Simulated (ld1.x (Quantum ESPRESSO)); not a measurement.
# Pseudopotential generation for germanium: TM, PBEsol

Do these settings give a usable potential? It is generated, then checked for transferability, scattering, ghosts and hardness.

Method: ld1.x (Quantum ESPRESSO) 7.5, PBEsol, scalar-relativistic.

**1. Starting point**

Typed settings, in words:

```
element                 : germanium (Ge, Z = 32)
type                    : norm-conserving Troullier–Martins (Kleinman–Bylander form)
frozen core             : [Ar] 3d10
valence charge          : 4
reference configuration : 4s1.5 4p2.5
partial waves           : 4p (bound): rc 1.80 bohr; 4d channel at 0.15 Ry: rc 1.40 bohr; 4s (bound): rc 1.55 bohr
local potential         : the s channel
core correction         : a·sin(br)/r model core inside 1.40 bohr
```

The nodes and maxima of the atom's own shells, from an earlier all-electron run, set the scale for the radii.

All-electron outer shells of the reference configuration (PBEsol, scalar-relativistic, ld1.x):

```csv
shell,level (eV),outermost node (bohr),outermost maximum (bohr)
3p,-116.34,0.23,0.54
3d,-30.20,–,0.50
4s,-12.24,0.77,1.73
4p,-4.25,0.82,2.19
```

**2. The generation run**

File Ge.in:

```
 &input
   title='Ge', zed=32., rel=1, dft='PBESOL', iswitch=3,
   config='[Ar] 3d10 4s1.5 4p2.5 4d-2',
   nld=3, rlderiv=1.95, eminld=-3.0, emaxld=5.0, deld=0.02
 /
 &inputp
   pseudotype=2, tm=.true., lloc=0,
   nlcc=.true., rcore=1.40,
   file_pseudopw='Ge.UPF', file_wfcaegen='ae.wfc', file_wfcncgen='nc.wfc', file_beta='beta', file_chi='chi'
 /
3
4P  2  1   2.50   0.00  1.80  1.80  0.0
4D  3  2  -2.00   0.15  1.40  1.40  0.0
4S  1  0   1.50   0.00  1.55  1.55  0.0
 &test
   configts(1)='4s1.5 4p2.5'
 /
```

On the command line:

```bash
$ ld1.x < Ge.in > Ge.out
```

Output in Ge.out (without the banner and most projector matrices):

```text
     Program LD1 v.7.5
     --------------------------- All-electron run ----------------------------

     Ge
     scalar relativistic calculation

     atomic number is 32.00
     dft =PBESOL   lsd =0 sic =0 latt =0  beta=0.20 tr2=1.0E-14
     Exchange-correlation= PBESOL
                           (   1   4  10   8   0   0   0)
     mesh =1207 r(mesh) = 100.41023 a.u. xmin = -7.00 dx = 0.01250
     1 Ry =  13.60569312 eV, c = 137.03599908

     n l     nl                  e(Ry)          e(Ha)          e(eV)
     1 0     1S 1( 2.00)      -805.0264      -402.5132    -10952.9419
     2 0     2S 1( 2.00)      -100.8051       -50.4026     -1371.5235
     2 1     2P 1( 6.00)       -88.1223       -44.0612     -1198.9655
     3 0     3S 1( 2.00)       -12.4236        -6.2118      -169.0314
     3 1     3P 1( 6.00)        -8.5507        -4.2754      -116.3383
     3 2     3D 1(10.00)        -2.2197        -1.1098       -30.2000
     4 0     4S 1( 1.50)        -0.8993        -0.4497       -12.2359
     4 1     4P 1( 2.50)        -0.3126        -0.1563        -4.2529

     final scf error:  6.3E-15 reached in  33 iterations

     Etot =   -4194.299072 Ry,   -2097.149536 Ha,  -57066.346042 eV

     Ekin =    4269.837987 Ry,    2134.918994 Ha,   58094.105336 eV
     Encl =  -10110.302219 Ry,   -5055.151110 Ha, -137557.669377 eV
     Eh   =    1801.970708 Ry,     900.985354 Ha,   24517.060468 eV
     Exc  =    -155.805548 Ry,     -77.902774 Ha,   -2119.842469 eV

     normalization and overlap integrals

     s(1S/1S) =  1.000000  <r> =   0.0470  <r2> =    0.0030  r(max) =   0.0309
     s(2S/2S) =  1.000000  <r> =   0.2102  <r2> =    0.0521  r(max) =   0.1754
     s(2P/2P) =  1.000000  <r> =   0.1838  <r2> =    0.0414  r(max) =   0.1418
     s(3S/3S) =  1.000000  <r> =   0.6247  <r2> =    0.4503  r(max) =   0.5402
     s(3P/3P) =  1.000000  <r> =   0.6473  <r2> =    0.4935  r(max) =   0.5402
     s(3D/3D) =  1.000000  <r> =   0.7355  <r2> =    0.6944  r(max) =   0.5012
     s(4S/4S) =  1.000000  <r> =   2.0988  <r2> =    5.0923  r(max) =   1.7277
     s(4P/4P) =  1.000000  <r> =   2.8265  <r2> =    9.5091  r(max) =   2.1908

     ------------------------ End of All-electron run ------------------------

     --------------------- Generating NC pseudopotential ---------------------

      Generating local pot.: lloc=0, matching radius rcloc =   1.5500

      Computing core charge for nlcc:

       r > 1.41 : true rho core
       r < 1.41 : rho core = a sin(br)/r    a=   3.61  b=   1.90

      Integrated core pseudo-charge :   3.55

      Wfc   4P  rcut= 1.794  Using Troullier-Martins method

      Wfc   4D  rcut= 1.397  Using Troullier-Martins method

     ------------------- End of pseudopotential generation -------------------

     [... the all-electron block is printed once more ...]


     Computing logarithmic derivative in   1.94553
     Computing logarithmic derivative in   1.94553
     Computing the partial wave expansion
       no projector for channel:   0
     R is outside the sphere for l=    1 j= 0.00
     R is outside the sphere for l=    2 j= 0.00

     ---------------------- Testing the pseudopotential ----------------------

     Ge
     scalar relativistic calculation

     atomic number is 32.00   valence charge is  4.00
     dft =PBESOL   lsd =0 sic =0 latt =0  beta=0.20 tr2=1.0E-14
     mesh =1207 r(mesh) = 100.41023 xmin = -7.00 dx = 0.01250

     n l     nl             e AE (Ry)        e PS (Ry)    De AE-PS (Ry)
     1 0     4S   1( 1.50)       -0.89932       -0.89933        0.00000
     2 1     4P   1( 2.50)       -0.31258       -0.31258       -0.00000

     eps = 8.6E-15  iter = 10

     Etot =   -4194.299072 Ry,   -2097.149536 Ha,  -57066.346042 eV
     Etotps =   -10.933055 Ry,      -5.466527 Ha,    -148.751790 eV

     Ekin =       2.743405 Ry,       1.371702 Ha,      37.325922 eV
     Encl =     -13.485424 Ry,      -6.742712 Ha,    -183.478534 eV
     Ehrt =       5.701128 Ry,       2.850564 Ha,      77.567803 eV
     Ecxc =      -5.925854 Ry,      -2.962927 Ha,     -80.625355 eV
     (Ecc =      -3.536458 Ry,      -1.768229 Ha,     -48.115968 eV)
     Epseu=       0.033690 Ry,       0.016845 Ha,       0.458375 eV

     ---------------------- End of pseudopotential test ----------------------
```

It took 1.4 s on 1 thread of Neoverse-V1, shared host. This counts the later configuration tests of the new file too.

Partial waves on a coarse radial grid (AE all-electron, PS pseudo):

```tsv
r (bohr)	4s AE	4s PS	4p AE	4p PS
0.090	0.1262	0.0186	0.1466	0.0022
0.180	0.1780	0.0381	0.0816	0.0089
0.270	-0.0588	0.0595	-0.0830	0.0200
0.360	-0.2675	0.0839	-0.2057	0.0356
0.450	-0.3500	0.1123	-0.2529	0.0556
0.540	-0.3195	0.1459	-0.2369	0.0799
0.630	-0.2169	0.1859	-0.1795	0.1085
0.720	-0.0789	0.2332	-0.0996	0.1412
0.810	0.0691	0.2882	-0.0104	0.1778
0.900	0.2116	0.3504	0.0797	0.2179
0.990	0.3401	0.4181	0.1659	0.2608
1.080	0.4507	0.4884	0.2453	0.3059
1.170	0.5423	0.5571	0.3166	0.3520
1.260	0.6155	0.6197	0.3794	0.3979
1.350	0.6715	0.6723	0.4337	0.4420
1.440	0.7124	0.7124	0.4800	0.4830
1.530	0.7399	0.7399	0.5187	0.5195
1.620	0.7559	0.7559	0.5506	0.5507
1.710	0.7622	0.7622	0.5762	0.5762
1.800	0.7604	0.7604	0.5960	0.5960
1.890	0.7518	0.7518	0.6108	0.6108
1.980	0.7378	0.7378	0.6210	0.6210
2.070	0.7194	0.7194	0.6271	0.6271
2.160	0.6976	0.6976	0.6296	0.6296
2.250	0.6733	0.6733	0.6291	0.6291
2.340	0.6471	0.6471	0.6258	0.6258
```

**3. Transferability test**

File Ge.test.in:

```
 &input
   title='Ge', zed=32., rel=1, dft='PBESOL', iswitch=2,
   config='[Ar] 3d10 4s1.5 4p2.5 4d-2'
 /
 &test
   file_pseudo='Ge.UPF', nconf=8,
   configts(1)='4s1.5 4p2.5',
   configts(2)='4s2 4p2',
   configts(3)='4s2 4p1',
   configts(4)='4s2 4p0',
   configts(5)='4s2 4p2.3',
   configts(6)='4s1 4p0',
   configts(7)='4s2 4p1.5',
   configts(8)='4s0 4p4'
 /
```

On the command line:

```bash
$ ld1.x < Ge.test.in > Ge.test.out
```

Ge.test.out, the pseudopotential blocks:

```text
     ---------------------- Testing the pseudopotential ----------------------

     Ge
     scalar relativistic calculation

     atomic number is 32.00   valence charge is  4.00
     dft =PBESOL   lsd =0 sic =0 latt =0  beta=0.20 tr2=1.0E-14
     mesh =1207 r(mesh) = 100.41023 xmin = -7.00 dx = 0.01250

     n l     nl             e AE (Ry)        e PS (Ry)    De AE-PS (Ry)
     1 0     4S   1( 1.50)       -0.89932       -0.89933        0.00000
     2 1     4P   1( 2.50)       -0.31258       -0.31258       -0.00000

     eps = 9.8E-15  iter = 10

     Etot =   -4194.299072 Ry,   -2097.149536 Ha,  -57066.346041 eV
     Etotps =   -10.933055 Ry,      -5.466527 Ha,    -148.751790 eV

     Ekin =       2.743405 Ry,       1.371702 Ha,      37.325922 eV
     Encl =     -13.485424 Ry,      -6.742712 Ha,    -183.478534 eV
     Ehrt =       5.701128 Ry,       2.850564 Ha,      77.567803 eV
     Ecxc =      -5.925854 Ry,      -2.962927 Ha,     -80.625355 eV
     (Ecc =      -3.536458 Ry,      -1.768229 Ha,     -48.115968 eV)
     Epseu=       0.033690 Ry,       0.016845 Ha,       0.458375 eV

     ---------------------- End of pseudopotential test ----------------------

     ---------------------- Testing the pseudopotential ----------------------

     Ge
     [...]
     n l     nl             e AE (Ry)        e PS (Ry)    De AE-PS (Ry)
     1 0     4S   1( 2.00)       -0.86312       -0.86206       -0.00106
     2 1     4P   1( 2.00)       -0.28641       -0.28623       -0.00018

     eps = 9.4E-15  iter = 12

     Etot =   -4194.589934 Ry,   -2097.294967 Ha,  -57070.303424 eV
     Etotps =   -11.223724 Ry,      -5.611862 Ha,    -152.706542 eV
     dEtot_ae =      -0.290862 Ry
     dEtot_ps =      -0.290669 Ry,   Delta E=      -0.000193 Ry

     [...]
     ---------------------- End of pseudopotential test ----------------------

     ---------------------- Testing the pseudopotential ----------------------

     Ge
     [...]
     n l     nl             e AE (Ry)        e PS (Ry)    De AE-PS (Ry)
     1 0     4S   1( 2.00)       -1.46208       -1.46234        0.00025
     2 1     4P   1( 1.00)       -0.82733       -0.82770        0.00037

     eps = 1.0E-15  iter =  9

     Etot =   -4194.042153 Ry,   -2097.021076 Ha,  -57062.850477 eV
     Etotps =   -10.675929 Ry,      -5.337965 Ha,    -145.253414 eV
     dEtot_ae =       0.256919 Ry
     dEtot_ps =       0.257126 Ry,   Delta E=      -0.000207 Ry

     [...]
     ---------------------- End of pseudopotential test ----------------------

     ---------------------- Testing the pseudopotential ----------------------

     Ge
     [...]
     n l     nl             e AE (Ry)        e PS (Ry)    De AE-PS (Ry)
     1 0     4S   1( 2.00)       -2.15220       -2.15791        0.00572  !
     2 1     4P   1( 0.00)       -1.45534       -1.45943        0.00409

     eps = 5.4E-15  iter =  9

     Etot =   -4192.906700 Ry,   -2096.453350 Ha,  -57047.401848 eV
     Etotps =    -9.538479 Ry,      -4.769239 Ha,    -129.777612 eV
     dEtot_ae =       1.392373 Ry
     dEtot_ps =       1.394576 Ry,   Delta E=      -0.002204 Ry

     [...]
     ---------------------- End of pseudopotential test ----------------------

     ---------------------- Testing the pseudopotential ----------------------

     Ge
     [...]
     n l     nl             e AE (Ry)        e PS (Ry)    De AE-PS (Ry)
     1 0     4S   1( 2.00)       -0.70991       -0.70888       -0.00104
     2 1     4P   1( 2.30)       -0.14877       -0.14867       -0.00010

     eps = 7.2E-15  iter = 15

     Etot =   -4194.654849 Ry,   -2097.327425 Ha,  -57071.186637 eV
     Etotps =   -11.288601 Ry,      -5.644301 Ha,    -153.589246 eV
     dEtot_ae =      -0.355777 Ry
     dEtot_ps =      -0.355546 Ry,   Delta E=      -0.000231 Ry

     [...]
     ---------------------- End of pseudopotential test ----------------------

     ---------------------- Testing the pseudopotential ----------------------

     Ge
     [...]
     n l     nl             e AE (Ry)        e PS (Ry)    De AE-PS (Ry)
     1 0     4S   1( 1.00)       -2.96839       -2.99309        0.02470  !
     2 1     4P   1( 0.00)       -2.20180       -2.21974        0.01794  !

     eps = 1.9E-15  iter =  5

     Etot =   -4190.349829 Ry,   -2095.174914 Ha,  -57012.613850 eV
     Etotps =    -6.967184 Ry,      -3.483592 Ha,     -94.793365 eV
     dEtot_ae =       3.949243 Ry
     dEtot_ps =       3.965871 Ry,   Delta E=      -0.016628 Ry

     [...]
     ---------------------- End of pseudopotential test ----------------------

     ---------------------- Testing the pseudopotential ----------------------

     Ge
     [...]
     n l     nl             e AE (Ry)        e PS (Ry)    De AE-PS (Ry)
     1 0     4S   1( 2.00)       -1.14830       -1.14756       -0.00074
     2 1     4P   1( 1.50)       -0.54336       -0.54323       -0.00013

     eps = 8.1E-16  iter =  8

     Etot =   -4194.383792 Ry,   -2097.191896 Ha,  -57067.498716 eV
     Etotps =   -11.017645 Ry,      -5.508823 Ha,    -149.902703 eV
     dEtot_ae =      -0.084720 Ry
     dEtot_ps =      -0.084591 Ry,   Delta E=      -0.000129 Ry

     [...]
     ---------------------- End of pseudopotential test ----------------------

     ---------------------- Testing the pseudopotential ----------------------

     Ge
     [...]
     n l     nl             e AE (Ry)        e PS (Ry)    De AE-PS (Ry)
     1 0     4S   1( 0.00)       -0.99638       -1.00003        0.00366
     2 1     4P   1( 4.00)       -0.38282       -0.38363        0.00081

     eps = 2.0E-16  iter =  7

     Etot =   -4193.398370 Ry,   -2096.699185 Ha,  -57054.091362 eV
     Etotps =   -10.030187 Ry,      -5.015093 Ha,    -136.467643 eV
     dEtot_ae =       0.900702 Ry
     dEtot_ps =       0.902868 Ry,   Delta E=      -0.002166 Ry

     [...]
     ---------------------- End of pseudopotential test ----------------------
```

The tests as a table, with energies relative to 4s1.5 4p2.5.

| valence configuration | charge | ΔE all-electron (eV) | error AE − PS (meV) |
| --- | --- | --- | --- |
| 4s2 4p2 | 0 | -3.957 | -2.6 |
| 4s2 4p1 | +1 | 3.496 | -2.8 |
| 4s2 4p0 | +2 | 18.944 | -30 |
| 4s2 4p2.3 | -0.3 | -4.841 | -3.1 |
| 4s1 4p0 | +3 | 53.732 | -226 |
| 4s2 4p1.5 | +0.5 | -1.153 | -1.8 |
| 4s0 4p4 | 0 | 12.255 | -29 |

**4. Logarithmic derivatives**

Taken from the files of the generation run. The phase is arctan(r·u′/u) with u = r·R, unwrapped, with energies in Ry. A pole is an energy at which the radial function vanishes at the test radius. The pseudo phase is shifted by a multiple of π to meet the all-electron one at the reference energy. Levels narrower than the energy grid can be missing from the poles. The last column is the largest difference on the grid between −1 and +1 Ry.

```tsv
channel	radius (bohr)	reference (Ry)	poles AE	poles PS	window around the reference with phases within 0.05 rad (Ry)	largest difference near zero (rad)
s	1.95	-0.90	2.40	2.23	below 4.6	0.006
p	1.95	-0.31	3.99	4.06	the whole range	0.001
d	1.95	0.15	-2.09	-1.66	-1.4 to 1.7	0.009
```

Phases (rad) along the scan:

```tsv
E (Ry)	d AE	d PS	p AE	p PS
-3.00	1.221	1.263	1.214	1.212
-2.52	0.998	1.212	1.170	1.169
-2.04	-1.627	1.000	1.109	1.107
-1.56	-1.800	-1.687	1.017	1.016
-1.08	-1.864	-1.845	0.870	0.869
-0.60	-1.918	-1.913	0.604	0.604
-0.12	-1.979	-1.979	0.118	0.118
0.36	-2.060	-2.060	-0.513	-0.513
0.84	-2.180	-2.176	-0.951	-0.952
1.32	-2.378	-2.360	-1.187	-1.188
1.80	-2.731	-2.676	-1.323	-1.323
2.28	-3.296	-3.183	-1.409	-1.409
2.76	-3.843	-3.725	-1.470	-1.469
3.24	-4.173	-4.086	-1.516	-1.514
3.72	-4.358	-4.294	-1.552	-1.549
4.20	-4.471	-4.420	-1.584	-1.579
4.68	-4.547	-4.504	-1.611	-1.605
```

**5. Plane-wave convergence, by spherical Bessel functions**

A separate test, outside the generator: the pseudo-atom's Hamiltonian at the reference potential is diagonalised in spherical Bessel functions j_l(qr) that vanish at 20 bohr, with q² up to the cutoff.

All-electron valence levels (Ry): 4p -0.3126, 4s -0.8993. The lowest levels of each channel (Ry) by cutoff; the last column sums, over occupied levels, occupation times the distance from the level at 400 Ry. A positive value at high cutoff is not a bound level.

```tsv
cutoff (Ry)	p #1	d #1	s #1	f #1	Σ f·Δε (mRy)
8	-0.3040	0.0552	-0.8462	0.1094	101.1
12	-0.3085	0.0552	-0.8863	0.1094	29.7
18	-0.3121	0.0552	-0.8931	0.1094	10.6
21	-0.3124	0.0552	-0.8932	0.1094	9.7
30	-0.3124	0.0551	-0.8961	0.1094	5.2
40	-0.3125	0.0551	-0.8988	0.1094	0.8
50	-0.3126	0.0551	-0.8991	0.1094	0.4
400	-0.3126	-1.7610	-0.8993	0.1094	0.0
```

The sum stays within 10 mRy from 21 Ry and within 1 mRy from 40 Ry. The sum leaves out empty levels, which can need more. Ghost test: ghost state, bound below the all-electron valence or empty levels of the same l: d at -24.0 eV.

**6. What came out**

| quantity | value |
| --- | --- |
| cutoffs for 10 and 1 mRy, occupied levels | 21 Ry and 40 Ry |
| bound ghosts | d at -23.96 eV |
| largest test error (AE − PS) | -226 meV, for 4s1 4p0 |
| largest phase difference near zero energy, channels read | 0.009 rad |

What this shows: It has a bound ghost (d), a state that the atom doesn't have, and that rules the file out. By total energies transferability is poor: the largest error is 226 meV on 53.7 eV, for 4s1 4p0. That test lies far up in energy; among those under 40 eV, nearer to bonding, the largest error is 30 meV. It counts as soft on the atom at that tolerance, with 21 Ry needed at the looser tolerance. The slowest occupied level is 4s: taken alone it needs 40 Ry to come within 1 mRy, against 18 Ry for 4p. Near zero energy the phases of the channels with partial waves agree within 0.009 rad.
